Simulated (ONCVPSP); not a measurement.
# Pseudopotential generation for lanthanum: ONCV, PBE

Task: generate the file, and judge it by its errors in other configurations, its logarithmic derivatives, its ghosts and its cutoff.

The numbers are computed with ONCVPSP 4.0.1.1 (patched build) (PBE, scalar-relativistic, spin-unpolarised reference atom).

### 1 The design

Typed settings, in words:

* element: lanthanum (La, Z = 57)
* type: optimised norm-conserving Vanderbilt (ONCV)
* frozen core: [Kr] 4d10
* valence charge: 11
* reference configuration: 5s2 5p6 5d1 6s2
* partial waves: 5s+6s: rc 2.55 bohr, ncon 4, nbas 7, qcut 4.2 1/bohr, 2 projectors; 5p: rc 2.00 bohr, ncon 3, nbas 8, qcut 4.2 1/bohr, 2 projectors, debl 3.2 Ha; 5d: rc 3.00 bohr, ncon 3, nbas 8, qcut 4.6 1/bohr, 2 projectors, debl 2.9 Ha; f scattering state at 0.31 Ha: rc 2.40 bohr, ncon 5, nbas 8, qcut 4.6 1/bohr, 2 projectors, debl 1.9 Ha
* local potential: polynomial inside 1.55 bohr (lpopt 5, dvloc0 6 Ha)
* core correction: polynomial model core, fcfact 0.35

The nodes and maxima of the atom's own shells, from an earlier all-electron run, set the scale for the radii.

All-electron outer shells of the reference configuration (PBE, scalar-relativistic, ld1.x):

```
shell  level (eV)  outermost node (bohr)  outermost maximum (bohr)
   5s      -38.92                   0.77                      1.41
   5p      -22.40                   0.83                      1.58
   4f       -4.35                      –                      0.75
   6s       -3.68                   1.86                      3.84
   5d       -3.09                   0.95                      2.21
   6p       -1.35                   2.21                      4.93
```

### 2 The generation run

File La.dat:

```
# ATOM AND REFERENCE CONFIGURATION
# atsym  z   nc   nv     iexc    psfile
  La 57.00    9    4        4      upf
#
#   n    l    f
    1    0    2.00
    2    0    2.00
    2    1    6.00
    3    0    2.00
    3    1    6.00
    3    2   10.00
    4    0    2.00
    4    1    6.00
    4    2   10.00
    5    0    2.00
    5    1    6.00
    5    2    1.00
    6    0    2.00
#
# PSEUDOPOTENTIAL AND OPTIMIZATION
# lmax
    3
#
#   l,   rc,      ep,       ncon, nbas, qcut
    0    2.55    0.00    4    7    4.20
    1    2.00    0.00    3    8    4.20
    2    3.00    0.00    3    8    4.60
    3    2.40    0.31    5    8    4.60
#
# LOCAL POTENTIAL
# lloc, lpopt,  rc(5),   dvloc0
    4    5    1.55    6.00
#
# VANDERBILT-KLEINMAN-BYLANDER PROJECTORs
# l, nproj, debl
    0    2    0.70
    1    2    3.20
    2    2    2.90
    3    2    1.90
#
# MODEL CORE CHARGE
# icmod, fcfact, rcfact
    1    0.35    0.00
#
# LOG DERIVATIVE ANALYSIS
# epsh1, epsh2, depsh
   -3.00    5.00    0.02
#
# OUTPUT GRID
# rlmax, drl
    6.00    0.01
#
# TEST CONFIGURATIONS
# ncnf
    4
# nvcnf
#   n    l    f
    4
    5    0    2.00
    5    1    6.00
    5    2    1.00
    6    0    1.00
#
    4
    5    0    2.00
    5    1    6.00
    5    2    1.00
    6    0    0.00
#
    4
    5    0    2.00
    5    1    6.00
    5    2    0.00
    6    0    0.00
#
    5
    5    0    2.00
    5    1    6.00
    5    2    1.00
    6    0    1.00
    6    1    1.00
#
```

Run with:

```
$ oncvpsp.x < La.dat > La.out
```

What the program wrote to La.out (without the consistency checks and plot data):

```text
ONCVPSP  (Optimized Norm-Conservinng Vanderbilt PSeudopotential)
scalar-relativistic version 4.0.1.1, modified

#   n    l    f        energy (Ha)
    1    0    2.00    -1.4241312E+03
    2    0    2.00    -2.2670674E+02
    2    1    6.00    -2.0317999E+02
    3    0    2.00    -4.8489974E+01
    3    1    6.00    -4.0978394E+01
    3    2   10.00    -3.0189826E+01
    4    0    2.00    -9.7921650E+00
    4    1    6.00    -7.3497849E+00
    4    2   10.00    -3.8163526E+00
    5    0    2.00    -1.4304383E+00
    5    1    6.00    -8.2320022E-01
    5    2    1.00    -1.1356961E-01
    6    0    2.00    -1.3522399E-01

Reference configufation results
  iterations    25
  all-electron total energy (Ha)   -8.49328529D+03

Begin loop to  construct optimized pseudo wave functions
and semi-local pseudopoentials for all angular momenta

Calculating optimized projector #   1

 for l=   0

    Fraction of norm inside rc  0.957788
    Optimizing pswf for qcut=   4.20 a_B^-1,  ecut=   8.84 Ha
    Residual kinetic energy error=  4.38D-05 Ha

    Energy error per electron        Cutoff
         Ha          eV             Ha
         0.01000     0.27211        4.51
         0.00100     0.02721        6.67
         0.00010     0.00272        8.45
         0.00001     0.00027       17.59

Calculating optimized projector #   2

 for l=   0

    Fraction of norm inside rc  0.074833
    Optimizing pswf for qcut=   4.20 a_B^-1,  ecut=   8.84 Ha
    Residual kinetic energy error=  5.89D-05 Ha

    Energy error per electron        Cutoff
         Ha          eV             Ha
         0.01000     0.27211        1.95
         0.00100     0.02721        6.44
         0.00010     0.00272        8.58
         0.00001     0.00027       18.46

   Wellstate for l =  1  n =  7
     eigenvalue =   2.3768
     asymptotic potential =   2.8768
     half-point radius =  3.4696

Calculating optimized projector #   1

 for l=   1

    Fraction of norm inside rc  0.670881
    Optimizing pswf for qcut=   4.19 a_B^-1,  ecut=   8.79 Ha
    Residual kinetic energy error=  7.53D-04 Ha

    Energy error per electron        Cutoff
         Ha          eV             Ha
         0.01000     0.27211        3.65
         0.00100     0.02721        8.28
         0.00010     0.00272       51.20
         0.00001     0.00027       92.54

Calculating optimized projector #   2

 for l=   1

    Fraction of norm inside rc  0.119265
    Optimizing pswf for qcut=   4.19 a_B^-1,  ecut=   8.79 Ha
    Residual kinetic energy error=  7.54D-03 Ha

    Energy error per electron        Cutoff
         Ha          eV             Ha
         0.01000     0.27211        8.26
         0.00100     0.02721       19.13
         0.00010     0.00272       67.34
         0.00001     0.00027       95.77

   Wellstate for l =  2  n =  8
     eigenvalue =   2.7864
     asymptotic potential =   3.2864
     half-point radius =  4.9523

Calculating optimized projector #   1

 for l=   2

    Fraction of norm inside rc  0.587101
    Optimizing pswf for qcut=   4.60 a_B^-1,  ecut=  10.57 Ha
    Residual kinetic energy error=  4.93D-08 Ha

    Energy error per electron        Cutoff
         Ha          eV             Ha
         0.01000     0.27211        4.19
         0.00100     0.02721        5.87
         0.00010     0.00272        7.25
         0.00001     0.00027        8.41

Calculating optimized projector #   2

 for l=   2

    Fraction of norm inside rc  0.218571
    Optimizing pswf for qcut=   4.60 a_B^-1,  ecut=  10.57 Ha
    Residual kinetic energy error=  8.66D-05 Ha

    Energy error per electron        Cutoff
         Ha          eV             Ha
         0.01000     0.27211        6.35
         0.00100     0.02721        8.33
         0.00010     0.00272       10.97
         0.00001     0.00027       19.99

WARNING wellstate: localized bound state found for n= 4 l= 3
WARNING this state with energy -0.15967358
WARNING will be used for the first projector

   Wellstate for l =  3  n =  6
     eigenvalue =   1.7403
     asymptotic potential =   2.2403
     half-point radius =  4.0802

Calculating optimized projector #   1

 for l=   3

    Fraction of norm inside rc  0.941723
    Optimizing pswf for qcut=   4.60 a_B^-1,  ecut=  10.59 Ha
    Residual kinetic energy error=  3.90D-01 Ha

    Energy error per electron        Cutoff
         Ha          eV             Ha
         0.01000     0.27211       41.24
         0.00100     0.02721       46.74
         0.00010     0.00272       53.02
         0.00001     0.00027       65.15

Calculating optimized projector #   2

 for l=   3

    Fraction of norm inside rc  0.325069
    Optimizing pswf for qcut=   4.60 a_B^-1,  ecut=  10.59 Ha
    Residual kinetic energy error=  8.38D-01 Ha

    Energy error per electron        Cutoff
         Ha          eV             Ha
         0.01000     0.27211       48.58
         0.00100     0.02721       56.95
         0.00010     0.00272       62.43
         0.00001     0.00027       73.06

Construct Vanderbilt / Kleinmman-Bylander projectors

B matrix Hermiticity error, ll=   0
   1   2    8.4613E-05

  Orthonormal projector coefficients  2.9262E+00  9.4097E-01

B matrix Hermiticity error, ll=   1
   1   2   -3.2483E-04

  Orthonormal projector coefficients  2.9490E+00  9.9623E-01

B matrix Hermiticity error, ll=   2
   1   2    9.9847E-05

  Orthonormal projector coefficients  1.0389E+00  4.6722E-01

B matrix Hermiticity error, ll=   3
   1   2   -2.2085E-04

  Orthonormal projector coefficients -8.1407E+00 -4.8032E+00

Model core correction analysis
  based on d2Exc/dn_idn_j

d2excae - all-electron derivatives

   -2.647158D-02   -2.299944D-02   -8.922525D-03   -1.419642D-03
   -2.303388D-02   -2.285592D-02   -1.173153D-02   -1.413056D-03
   -9.229660D-03   -1.232538D-02   -1.081451D-02   -1.725911D-03
   -1.791856D-03   -2.270684D-03   -2.960423D-03   -1.010893D-03

d2excps - pseudofunction derivatives with no core correction

   -3.568891D-02   -2.618936D-02   -9.534723D-03   -2.496369D-03
   -2.622450D-02   -2.491842D-02   -1.221576D-02   -1.805050D-03
   -9.842400D-03   -1.281049D-02   -1.085940D-02   -1.830816D-03
   -2.869863D-03   -2.664072D-03   -3.067367D-03   -1.119712D-03

rms 2nd derivative error    2.662880E-03

Polynomial model core charge

d2excps - pseudofunction derivatives with core correction

   -2.211638D-02   -2.070413D-02   -8.862439D-03   -1.153145D-03
   -2.073839D-02   -2.229572D-02   -1.198421D-02   -1.260171D-03
   -9.169507D-03   -1.257802D-02   -1.090664D-02   -1.741957D-03
   -1.525305D-03   -2.117808D-03   -2.976554D-03   -9.836853D-04

rms 2nd derivative error    1.372788E-03

Pseudoatom total energy  -32.016866

Diagnostic tests using Vanderbilt-Kleinman-Bylander pseudopotentials
  1 or more projectors used as specified by nproj input data

   l    rcore       rmatch      e in        delta e   norm test  slope test

   0   2.5506367   2.6280795  -1.4304383   0.0000006   1.0001002   1.0000943
   0   2.5506367   2.6280795  -0.1352240   0.0000009   1.0000196   1.0000161

   1   2.0078413   2.0688037  -0.8232002   0.0000895   1.0001019   1.0002772
   1   2.0078413   2.0688037   2.3767998   0.0003137   1.0001980   1.0001980

   2   3.0157273   3.1072913  -0.1135696  -0.0000012   1.0000148   1.0000051
   2   3.0157273   3.1072913   2.7864304  -0.0000040   1.0000879   1.0000879

   3   2.4025299   2.4754759  -0.1596736  -0.0000003   1.0001548   1.0001582
   3   2.4025299   2.4754759   1.7403264   0.0000117   1.0000944   1.0000944

 Testing for bound ghosts
   n   l    E NL Schr. Eq   E Basis Diag.   E Cutoff

   1   0       -1.430438       -1.430263     29.32
   2   0       -0.135223       -0.119207     29.32

   2   1       -0.823111       -0.823077     75.04

   3   2       -0.113571       -0.112637     37.85

   4   3       -0.159674       -0.159516     67.51

 Testing for highly-localized positive-energy ghosts
       l    <radius>/rc     E Basis Diag.   E Cutoff

Test configuration 0

   n   l     f        eae           eps        diff
   1   0  2.0000-1424.13117956
   2   0  2.0000 -226.70673945
   2   1  6.0000 -203.17998646
   3   0  2.0000  -48.48997445
   3   1  6.0000  -40.97839441
   3   2 10.0000  -30.18982646
   4   0  2.0000   -9.79216496
   4   1  6.0000   -7.34978495
   4   2 10.0000   -3.81635258
   5   0  2.0000   -1.43043826   -1.43043768    5.83D-07
   5   1  6.0000   -0.82320022   -0.82311068    8.95D-05
   5   2  1.0000   -0.11356961   -0.11357083   -1.22D-06
   6   0  2.0000   -0.13522399   -0.13522309    9.02D-07

    Total energies and differences
      AE_ref= -8.49328529D+03  AE_tst= -8.49328529D+03  dif=  0.00D+00
      PS_ref= -3.20168655D+01  PS_tst= -3.20168655D+01  dif= -2.13D-14
      PSP excitation error=  2.13D-14

Test configuration 1

   n   l     f        eae           eps        diff
   1   0  2.0000-1424.34753378
   2   0  2.0000 -226.92230502
   2   1  6.0000 -203.39558312
   3   0  2.0000  -48.70554481
   3   1  6.0000  -41.19396476
   3   2 10.0000  -30.40536611
   4   0  2.0000  -10.00745267
   4   1  6.0000   -7.56500342
   4   2 10.0000   -4.03138876
   5   0  2.0000   -1.64426872   -1.64505699   -7.88D-04
   5   1  6.0000   -1.03637706   -1.03643095   -5.39D-05
   5   2  1.0000   -0.31269927   -0.31255961    1.40D-04
   6   0  1.0000   -0.30662357   -0.30671020   -8.66D-05

    Total energies and differences
      AE_ref= -8.49328529D+03  AE_tst= -8.49306604D+03  dif=  2.19D-01
      PS_ref= -3.20168655D+01  PS_tst= -3.17975466D+01  dif=  2.19D-01
      PSP excitation error= -7.00D-05

Test configuration 2

   n   l     f        eae           eps        diff
   1   0  2.0000-1424.60227329
   2   0  2.0000 -227.17598930
   2   1  6.0000 -203.64930187
   3   0  2.0000  -48.95911438
   3   1  6.0000  -41.44753351
   3   2 10.0000  -30.65891751
   4   0  2.0000  -10.26030449
   4   1  6.0000   -7.81771601
   4   2 10.0000   -4.28376684
   5   0  2.0000   -1.89340706   -1.89551337   -2.11D-03
   5   1  6.0000   -1.28320432   -1.28355283   -3.49D-04
   5   2  1.0000   -0.54013122   -0.53980297    3.28D-04

    Total energies and differences
      AE_ref= -8.49328529D+03  AE_tst= -8.49266590D+03  dif=  6.19D-01
      PS_ref= -3.20168655D+01  PS_tst= -3.13971566D+01  dif=  6.20D-01
      PSP excitation error= -3.19D-04

Test configuration 3

   n   l     f        eae           eps        diff
   1   0  2.0000-1424.99408185
   2   0  2.0000 -227.57172634
   2   1  6.0000 -204.04483573
   3   0  2.0000  -49.35267904
   3   1  6.0000  -41.84109470
   3   2 10.0000  -31.05301443
   4   0  2.0000  -10.64986060
   4   1  6.0000   -8.20691037
   4   2 10.0000   -4.67240672
   5   0  2.0000   -2.26616219   -2.26671605   -5.54D-04
   5   1  6.0000   -1.64429282   -1.64399815    2.95D-04

    Total energies and differences
      AE_ref= -8.49328529D+03  AE_tst= -8.49196951D+03  dif=  1.32D+00
      PS_ref= -3.20168655D+01  PS_tst= -3.07010677D+01  dif=  1.32D+00
      PSP excitation error= -2.30D-05

Test configuration 4

   n   l     f        eae           eps        diff
   1   0  2.0000-1424.17257279
   2   0  2.0000 -226.74792513
   2   1  6.0000 -203.22114121
   3   0  2.0000  -48.53131267
   3   1  6.0000  -41.01972698
   3   2 10.0000  -30.23114450
   4   0  2.0000   -9.83343839
   4   1  6.0000   -7.39101440
   4   2 10.0000   -3.85748254
   5   0  2.0000   -1.47120358   -1.47175713   -5.54D-04
   5   1  6.0000   -0.86329320   -0.86324352    4.97D-05
   5   2  1.0000   -0.14554388   -0.14539271    1.51D-04
   6   0  1.0000   -0.15736533   -0.15739504   -2.97D-05
   6   1  1.0000   -0.06820641   -0.06822769   -2.13D-05

    Total energies and differences
      AE_ref= -8.49328529D+03  AE_tst= -8.49319792D+03  dif=  8.74D-02
      PS_ref= -3.20168655D+01  PS_tst= -3.19295023D+01  dif=  8.74D-02
      PSP excitation error=  9.37D-06
```

Wall time 7.6 s (1 thread of Neoverse-N1, shared host).

The projector energies used in the f channel were -0.160, 1.740 Ha; the program set a typed value aside.

All-electron and pseudo partial waves u(r) = r·R(r), from the program's wave files:

| r (bohr) | 5s AE | 5s PS |
| --- | --- | --- |
| 0.150 | 0.1731 | 0.1160 |
| 0.300 | 0.1036 | 0.2333 |
| 0.450 | -0.4514 | 0.3517 |
| 0.600 | -0.4422 | 0.4690 |
| 0.750 | -0.0669 | 0.5806 |
| 0.900 | 0.3578 | 0.6801 |
| 1.050 | 0.6813 | 0.7609 |
| 1.200 | 0.8719 | 0.8169 |
| 1.350 | 0.9486 | 0.8440 |
| 1.500 | 0.9426 | 0.8406 |
| 1.650 | 0.8838 | 0.8080 |
| 1.800 | 0.7962 | 0.7506 |
| 1.950 | 0.6968 | 0.6749 |
| 2.100 | 0.5968 | 0.5891 |
| 2.250 | 0.5028 | 0.5012 |
| 2.400 | 0.4183 | 0.4182 |
| 2.550 | 0.3445 | 0.3445 |
| 2.700 | 0.2815 | 0.2815 |
| 2.850 | 0.2286 | 0.2285 |
| 3.000 | 0.1846 | 0.1846 |
| 3.150 | 0.1485 | 0.1485 |
| 3.300 | 0.1191 | 0.1191 |
| 3.450 | 0.0952 | 0.0952 |
| 3.600 | 0.0760 | 0.0760 |
| 3.750 | 0.0605 | 0.0605 |
| 3.900 | 0.0481 | 0.0480 |

Densities times 4π (e/bohr³); a dash where the program caps the true core:

| r (bohr) | pseudo valence | true core | model core |
| --- | --- | --- | --- |
| 0.150 | 1.399 | – | 39.63 |
| 0.450 | 1.987 | – | 35.37 |
| 0.750 | 2.747 | – | 22.05 |
| 1.050 | 3.144 | 9.195 | 7.722 |
| 1.350 | 2.881 | 1.354 | 1.354 |
| 1.650 | 2.13 | 0.1965 | 0.1965 |
| 1.950 | 1.285 | 0.02907 | 0.02907 |
| 2.250 | 0.668 | 0.004396 | 0.004396 |
| 2.550 | 0.3496 | 0.0006785 | 0.0006785 |
| 2.850 | 0.1985 | 0.0001067 | 0.0001067 |
| 3.150 | 0.1257 | 1.707e-05 | 1.707e-05 |
| 3.450 | 0.08738 | 2.753e-06 | 2.753e-06 |
| 3.750 | 0.06444 | 4.573e-07 | 4.573e-07 |

### 3 The configuration tests of the same run

Excitation and ionisation energies from 5s2 5p6 5d1 6s2, with the error of the potential.

| valence configuration | charge | ΔE all-electron (eV) | error AE − PS (meV) |
| --- | --- | --- | --- |
| 5s2 5p6 5d1 6s1 | +1 | 5.966 | -1.9 |
| 5s2 5p6 5d1 6s0 | +2 | 16.854 | -8.7 |
| 5s2 5p6 5d0 6s0 | +3 | 35.804 | -0.6 |
| 5s2 5p6 5d1 6s1 6p1 | 0 | 2.378 | +0.3 |

### 4 Scattering by logarithmic derivatives

Taken from the files of the generation run. The phase is arctan(r·R′/R) of the radial function R, unwrapped, with energies in Ha. A pole is an energy at which the radial function vanishes at the test radius. The pseudo phase is shifted by a multiple of π to meet the all-electron one at the reference energy. Levels narrower than the energy grid can be missing from the poles. The last column is the largest difference on the grid between −0.5 and +0.5 Ha.

| channel | radius (bohr) | reference (Ha) | poles AE | poles PS | window around the reference with phases within 0.05 rad (Ha) | largest difference near zero (rad) |
| --- | --- | --- | --- | --- | --- | --- |
| s | 2.58 | -0.14 | -1.26, 2.69 | -1.26, 2.58, 4.55 | below 3.2 | 0.001 |
| p | 2.03 | -0.82 | 0.36 | 0.36 | the whole range | 0.000 |
| d | 3.05 | -0.11 | 0.29, 2.99 | 0.29, 2.99 | below 4.5 | 0.000 |
| f | 2.43 | -0.16 | -0.07, 2.62 | -0.07, 2.64 | below 3.7 | 0.001 |

Phases (rad) along the scan:

| E (Ha) | f AE | f PS | p AE | p PS |
| --- | --- | --- | --- | --- |
| -2.98 | 1.377 | 1.377 | 1.202 | 1.201 |
| -2.54 | 1.359 | 1.359 | 1.110 | 1.109 |
| -2.10 | 1.335 | 1.335 | 0.927 | 0.925 |
| -1.66 | 1.301 | 1.301 | 0.446 | 0.444 |
| -1.22 | 1.248 | 1.247 | -0.602 | -0.602 |
| -0.78 | 1.138 | 1.137 | -1.190 | -1.190 |
| -0.34 | 0.468 | 0.468 | -1.410 | -1.410 |
| 0.10 | -1.824 | -1.824 | -1.523 | -1.523 |
| 0.54 | -2.330 | -2.329 | -1.599 | -1.599 |
| 0.98 | -3.617 | -3.613 | -1.663 | -1.664 |
| 1.42 | -4.335 | -4.334 | -1.730 | -1.731 |
| 1.86 | -4.550 | -4.550 | -1.815 | -1.816 |
| 2.30 | -4.656 | -4.655 | -1.953 | -1.953 |
| 2.74 | -4.732 | -4.728 | -2.249 | -2.250 |
| 3.18 | -4.805 | -4.794 | -3.062 | -3.078 |
| 3.62 | -4.909 | -4.874 | -3.972 | -3.995 |
| 4.06 | -5.157 | -5.004 | -4.311 | -4.331 |
| 4.50 | -6.438 | -5.340 | -4.455 | -4.474 |
| 4.94 | -7.456 | -6.551 | -4.534 | -4.555 |

### 5 Convergence and ghost test

Read off the output, the cutoffs (Ha) at which the residual kinetic energy of the hardest occupied pseudo-wave falls to 1 and 0.1 mHa per electron: 8.3 Ha and 51 Ha.

The program's own ghost test: no bound ghost flagged; no localised positive-energy state flagged.

Cutoff (Ha) at which the first wave of each channel reaches a given error (Ha per electron):

| error | s | p | d | f |
| --- | --- | --- | --- | --- |
| 1.0e-02 | 4.5 | 3.7 | 4.2 | 41.2 |
| 3.2e-03 | 5.7 | 4.4 | 5.0 | 44.3 |
| 1.0e-03 | 6.7 | 8.3 | 5.9 | 46.7 |
| 3.2e-04 | 7.5 | 21.1 | 6.6 | 48.9 |
| 1.0e-04 | 8.5 | 51.2 | 7.2 | 53.0 |
| 3.2e-05 | 10.1 | 65.7 | 8.0 | 60.5 |
| 1.0e-05 | 17.6 | 92.5 | 8.4 | 65.2 |

### 6 Summary of results

| quantity | value |
| --- | --- |
| cutoffs for 1 and 0.1 mHa per electron, occupied waves | 8.3 Ha and 51 Ha |
| bound ghosts | none found |
| GHOST(+) flags | none at low energy |
| largest test error (AE − PS) | -8.7 meV, for 5s2 5p6 5d1 6s0 |
| largest phase difference near zero energy, channels read | 0.001 rad |
| rms error of d²Exc/dn², without and with the model core | 2.66 and 1.37 mHa |
| projector energies reset by the program | f: -0.160, 1.740 Ha |

The worst unpolarised test, 5s2 5p6 5d1 6s0, is off by 8.7 meV on 16.9 eV; by total energies transferability rates as good. By its cutoff, 8.3 Ha for the looser tolerance, it is soft on the atom at that tolerance. The tighter tolerance needs 51 Ha, and converged work needs a cutoff nearer that. At the looser tolerance the 5p wave is the slowest; 5s needs 7 Ha. That counts occupied waves only; other projectors can need more. It is free of bound ghosts as far as tested. Near zero energy the phases of the channels with partial waves agree within 0.001 rad. All of this concerns the isolated atom, not yet a solid.
